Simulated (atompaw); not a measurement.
**A PAW (atompaw) potential for V, from input to tests**

Task: generate the file, and judge it by its logarithmic derivatives, its ghosts and its cutoff.

Method: atompaw 4.2.0.5, PBE, scalar-relativistic.

## Step 1: Settings

The settings as typed:

* element: vanadium (V, Z = 23)
* type: PAW
* frozen core: [Ar]
* valence charge: 5
* reference configuration: 3d3 4s1.75 4p0 (charge +0.25)
* partial waves: 4s (bound): rc 2.85 bohr; 4s channel at 1.3 Ry: rc 2.85 bohr; 4p (bound, empty): rc 2.85 bohr; 4p channel at 3 Ry: rc 2.85 bohr; 3d (bound): rc 2.85 bohr; 3d channel at 0.85 Ry: rc 2.85 bohr
* local potential: troulliermartins scheme with l = 3 at 1 Ry, radius 2.25 bohr
* core correction: smooth core density matched at 1.80 bohr
* augmentation charge: sinc compensation charge, radius 2.75 bohr; PAW radius 2.85 bohr; waves and projectors: custom rrkj gramschmidtortho

The nodes and maxima of the atom's own shells, from an earlier all-electron run, set the scale for the radii.

All-electron outer shells of the reference configuration (PBE, scalar-relativistic, ld1.x):

```csv
shell,level (eV),outermost node (bohr),outermost maximum (bohr)
3s,-71.99,0.38,0.82
3p,-45.80,0.35,0.84
3d,-6.90,–,0.90
4s,-6.17,1.17,2.72
4p,-2.70,1.30,3.50
```

## Step 2: Generating the potential

V.input reads:

```
V 23
GGA-PBE scalarrelativistic loggrid 1500 logderivrange -3 5 201
4 4 3 0 0 0
4 0 1.75
4 1 0
3 2 3
0 0 0
c
c
c
v
c
c
v
v
2
2.85 2.75 2.25 1.80
y
1.3
n
y
3
n
y
0.85
n
custom rrkj gramschmidtortho sinc
3 1 troulliermartins
2.85
2.85
2.85
2.85
2.85
2.85
PWSCFOUT
UPFDX 0.0125d0 UPFXMIN -7.d0 UPFZMESH 23.d0
END
```

Command:

```sh
$ atompaw < V.input > V.log
```

What the program wrote to the file V (summary file):

```text
 Completed calculations for V (AE)

 Exchange-correlation type: GGA, Perdew-Burke-Ernzerhof

 Radial integration grid is logarithmic 
 r0 =   3.5730895E-04 h =   8.2181060E-03   n =      1500 rmax =   8.0000000E+01

 Scalar relativistic calculation

 AEatom converged in  30 iterations
   nz     =  23.00
   delta  =       4.330575398453E-16

 All Electron Orbital energies:         
  n  l      occupancy      energy
  1  0      2.0000000E+00 -3.9442658E+02
  2  0      2.0000000E+00 -4.4421104E+01
  3  0      2.0000000E+00 -5.2915613E+00
  4  0      1.7500000E+00 -4.5383175E-01
  2  1      6.0000000E+00 -3.7109534E+01
  3  1      6.0000000E+00 -3.3665752E+00
  4  1      0.0000000E+00 -1.9818854E-01
  3  2      3.0000000E+00 -5.0734684E-01

 Total energy
   Total                    :    -1897.91064097080539

 ---
 Completed calculations for V (SC)

 Exchange-correlation type: GGA, Perdew-Burke-Ernzerhof

 Radial integration grid is logarithmic 
 r0 =   3.5730895E-04 h =   8.2181060E-03   n =      1500 rmax =   8.0000000E+01

 Scalar relativistic calculation

 SCatom converged in   1 iterations
   nz     =  23.00
   delta  =       7.635867071914E-17

 Valence Electron Orbital energies:         
  n  l      occupancy      energy
   4  0      1.7500000E+00 -4.5383175E-01
   4  1      0.0000000E+00 -1.9818854E-01
   3  2      3.0000000E+00 -5.0734684E-01

 Total energy
   Total                    :    -1897.91064097152594
   Valence                  :      -96.90931083425917

 PAW parameters: 
       lmax =            2
         rc =    2.8678815050663813     
        irc =         1095
   rc_shape =    2.7524126374143512     
    rc_vloc =    2.2596614529013852     
    rc_core =    1.8099276233867354     
   Vloc: Norm-conserving Troullier-Martins with l= 3;e=   1.0000E+00
   Projector type: RRKJ pseudization + Gram-Schmidt ortho.
   Sinc^2 compensation charge shape zeroed at   2.7524E+00

 Number of basis functions     6
 No.   n  nodes  l      Energy         Cp coeff         Occ
  1    4    3    0   -0.4538318E+00  0.1000000E+01  0.1750000E+01
  2  999    4    0    0.1300000E+01  0.3245470E-01  0.0000000E+00
  3    4    2    1   -0.1981885E+00  0.1000000E+01  0.0000000E+00
  4  999    3    1    0.3000000E+01  0.1965607E+00  0.0000000E+00
  5    3    0    2   -0.5073468E+00  0.1000000E+01  0.3000000E+01
  6  999    1    2    0.8500000E+00 -0.2666088E+00  0.0000000E+00

 Eigenvalues of overlap operator (in the basis of projectors):
    1        1.05099710E-03
    2        1.09760963E-01
    3        2.22222701E+00
    4        3.72647797E+00
    5        1.38773176E+01
    6        2.79528762E+03

 Orbital leakage outside PAW augmentation regions
   orb  is_core?  %out_of_sphere
   1 0    T           0.00
   2 0    T           0.00
   3 0    T           0.03
   4 0    F          58.14
   2 1    T           0.00
   3 1    T           0.14
   4 1    F          81.10
   3 2    F           6.58

 Summary of PAW energies
   Total valence energy     :    -96.90931482725397
   Smooth energy            :     -1.59249230305984
   One center               :    -95.31682252419412
   Smooth kinetic           :      2.56813784464299
   Vloc energy              :     -1.01861533890062
   Smooth exch-corr         :     -4.34525120607735
   One-center xc            :    -85.79718238533502
```

Run time: 4.7 s. Hardware: 1 thread, shared host.

Partial waves on a coarse radial grid (AE all-electron, PS pseudo):

```tsv
r (bohr)	4p AE	4p PS	4s AE	4s PS
0.110	0.0991	0.0013	0.0548	0.0349
0.219	0.0979	0.0053	0.1620	0.0694
0.329	0.0100	0.0118	0.0574	0.1042
0.438	-0.0863	0.0208	-0.0968	0.1385
0.548	-0.1571	0.0323	-0.2139	0.1729
0.658	-0.1931	0.0461	-0.2680	0.2070
0.767	-0.1976	0.0620	-0.2647	0.2404
0.877	-0.1780	0.0800	-0.2191	0.2736
0.987	-0.1419	0.0997	-0.1468	0.3062
1.096	-0.0961	0.1209	-0.0613	0.3378
1.206	-0.0444	0.1437	0.0295	0.3688
1.315	0.0089	0.1674	0.1181	0.3985
1.425	0.0623	0.1922	0.2021	0.4272
1.535	0.1140	0.2177	0.2787	0.4546
1.644	0.1626	0.2434	0.3460	0.4801
1.754	0.2084	0.2694	0.4051	0.5041
1.863	0.2503	0.2950	0.4550	0.5259
1.973	0.2890	0.3204	0.4971	0.5458
2.083	0.3242	0.3452	0.5314	0.5633
2.192	0.3555	0.3689	0.5584	0.5782
2.302	0.3837	0.3915	0.5793	0.5906
2.412	0.4087	0.4128	0.5944	0.6001
2.521	0.4304	0.4322	0.6043	0.6067
2.631	0.4493	0.4499	0.6097	0.6104
2.740	0.4653	0.4654	0.6109	0.6110
2.850	0.4787	0.4787	0.6086	0.6086
```

## Step 3: Logarithmic derivatives

Taken from the files of the generation run. The phase is arctan(r·u′/u) with u = r·R, unwrapped, with energies in Ry. A pole is an energy at which the radial function vanishes at the test radius. The pseudo phase is shifted by a multiple of π to meet the all-electron one at the reference energy. Levels narrower than the energy grid can be missing from the poles. The last column is the largest difference on the grid between −1 and +1 Ry.

```tsv
channel	radius (bohr)	reference (Ry)	poles AE	poles PS	window around the reference with phases within 0.05 rad (Ry)	largest difference near zero (rad)
s	2.87	-0.45	1.20	0.74, 1.20	below 0.7	3.140
p	2.87	-0.20	2.03	2.02	below 4.2	0.004
d	2.87	-0.51	-0.36, 3.42	-0.36, 3.42	the whole range	0.001
```

Phases (rad) along the scan:

```tsv
E (Ry)	s AE	s PS	d AE	d PS
-3.00	1.331	1.329	1.367	1.366
-2.52	1.297	1.296	1.347	1.346
-2.04	1.246	1.245	1.319	1.318
-1.56	1.156	1.155	1.275	1.274
-1.08	0.953	0.952	1.181	1.179
-0.60	0.248	0.248	0.056	0.055
-0.12	-0.979	-0.979	-1.773	-1.773
0.36	-1.365	-1.366	-1.974	-1.974
0.84	-1.508	-4.648	-2.314	-2.314
1.32	-1.589	-4.730	-3.360	-3.363
1.80	-1.650	-4.791	-4.237	-4.240
2.28	-1.709	-4.850	-4.502	-4.505
2.76	-1.782	-4.922	-4.620	-4.622
3.24	-1.899	-5.035	-4.691	-4.692
3.72	-2.163	-5.291	-4.746	-4.745
4.20	-3.045	-6.165	-4.797	-4.792
4.68	-4.083	-7.237	-4.857	-4.841
```

## Step 4: Cutoff and ghost test in a Bessel basis

This step uses the generator's waves and projectors in a separate script. Basis: spherical Bessel functions vanishing at 20 bohr, q² up to the cutoff; potential fixed at the reference.

All-electron valence levels (Ry): 4s -0.4538, 4p -0.1982, 3d -0.5073. The lowest levels of each channel (Ry) by cutoff; the last column sums, over occupied levels, occupation times the distance from the level at 400 Ry. A positive value at high cutoff is not a bound level.

```tsv
cutoff (Ry)	s #1	p #1	d #1	f #1	Σ f·Δε (mRy)
8	-0.4538	-0.1982	-0.4745	0.0684	98.6
10	-0.4538	-0.1982	-0.5037	0.0684	10.9
12	-0.4538	-0.1982	-0.5070	0.0684	1.0
15	-0.4538	-0.1982	-0.5071	0.0684	0.7
18	-0.4538	-0.1982	-0.5073	0.0684	0.3
400	-0.4538	-0.1982	-0.5073	0.0684	0.0
```

The sum stays within 10 mRy from 12 Ry and within 1 mRy from 12 Ry. The sum leaves out empty levels, which can need more. Ghost test: no level below the all-electron spectrum of its channel (s, p, d, f tested).

## Step 5: Results

| quantity | value |
| --- | --- |
| cutoffs for 10 and 1 mRy, occupied levels | 12 Ry and 12 Ry |
| bound ghosts | none found |
| largest phase difference near zero energy, channels read | 3.140 rad |
| lowest eigenvalue of the overlap (Bessel basis) | 0.433 (s) |
| share of valence orbitals outside the PAW sphere | 4s 58 %, 4p 81 %, 3d 7 % |
| UPF file | written |

**Reading.** It counts as soft on the atom at that tolerance, with 12 Ry needed at the looser tolerance. The slowest occupied level is 3d: taken alone it needs 12 Ry to come within 1 mRy, against 6 Ry or less for 4s. It is free of bound ghosts as far as tested. Near zero energy the largest phase difference among the channels read is 3.14 rad, in the s channel. A step near π is an extra or missing state, not a misfit of shape. The pseudo curves have a pole with no partner nearby in the atom's: s at 0.74 Ry. At positive energy that is a spurious or a displaced resonance. These are tests on the free atom; a crystal test is still owed.
